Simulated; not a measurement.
# YAs: the cost of one run

Method: DFT PBE, scalar-relativistic, plane waves, PAW.

2 further runs of the same task are left out: 1 that didn't finish, 1 set aside as unsound or not needed.

## Step 1: Starting point

It takes space group Pmmm (No. 47, orthorhombic). Conventional cell: a = 3.959 Å, b = 5.805 Å, c = 14.000 Å, α = 90.00°, β = 90.00°, γ = 90.00°. Around Y (site symmetry mmm) lie 2 As at 2.90 Å. As (site symmetry mmm) has 2 Y at 2.90 Å as nearest neighbours.

As a file:

```cif
data_structure
_symmetry_space_group_name_H-M 'Pmmm'
_symmetry_Int_Tables_number 47
_cell_length_a 3.9591
_cell_length_b 5.8048
_cell_length_c 14.0000
_cell_angle_alpha 90.000
_cell_angle_beta 90.000
_cell_angle_gamma 90.000
_cell_volume 321.75
loop_
_atom_site_label
_atom_site_type_symbol
_atom_site_symmetry_multiplicity
_atom_site_Wyckoff_symbol
_atom_site_fract_x
_atom_site_fract_y
_atom_site_fract_z
_atom_site_occupancy
Y1 Y 1 g 0.00000 0.50000 0.50000 1
As1 As 1 c 0.00000 0.00000 0.50000 1
```

The cell is invented: random sheet by layer group and Wyckoff sites. Its size is a rough estimate.

It is a sheet, periodic along a and b, with vacuum along c; volumes and pressures of the box carry no meaning, and space groups named for it are those of the box.

## Step 2: Probe: one point on a coarse mesh

input.yaml reads:

```yaml
crystal:
  lattice:
    - [3.959123, 0.0, 0.0]
    - [0.0, 5.804839, 0.0]
    - [0.0, 0.0, 14.0]
  atoms:
    - { symbol: "Y", position: [0.0, 0.5, 0.5] }
    - { symbol: As, position: [0.0, 0.0, 0.5] }
  periodic: [true, true, false]
basis:
  ecutwfc: 420
kpoints:
  mp_grid: { grid: [4, 4, 1] }
hamiltonian:
  xc: pbe
scf:
  occupations: { method: gaussian, width: 0.1 }
  lower_state_search: "off"
output:
  forces: true
  stress: true
  eigenvalues: true
```

Command:

```bash
$ dft run input.yaml --threads 1 --pin off --max-ram 2048MiB --backend cpu --events-out ev --progress --plain --runs-dir out
```

What time and memory should one allow on 1 thread of Arm Neoverse V1, shared host?

About 6 s, with a peak of 0.56 GiB.
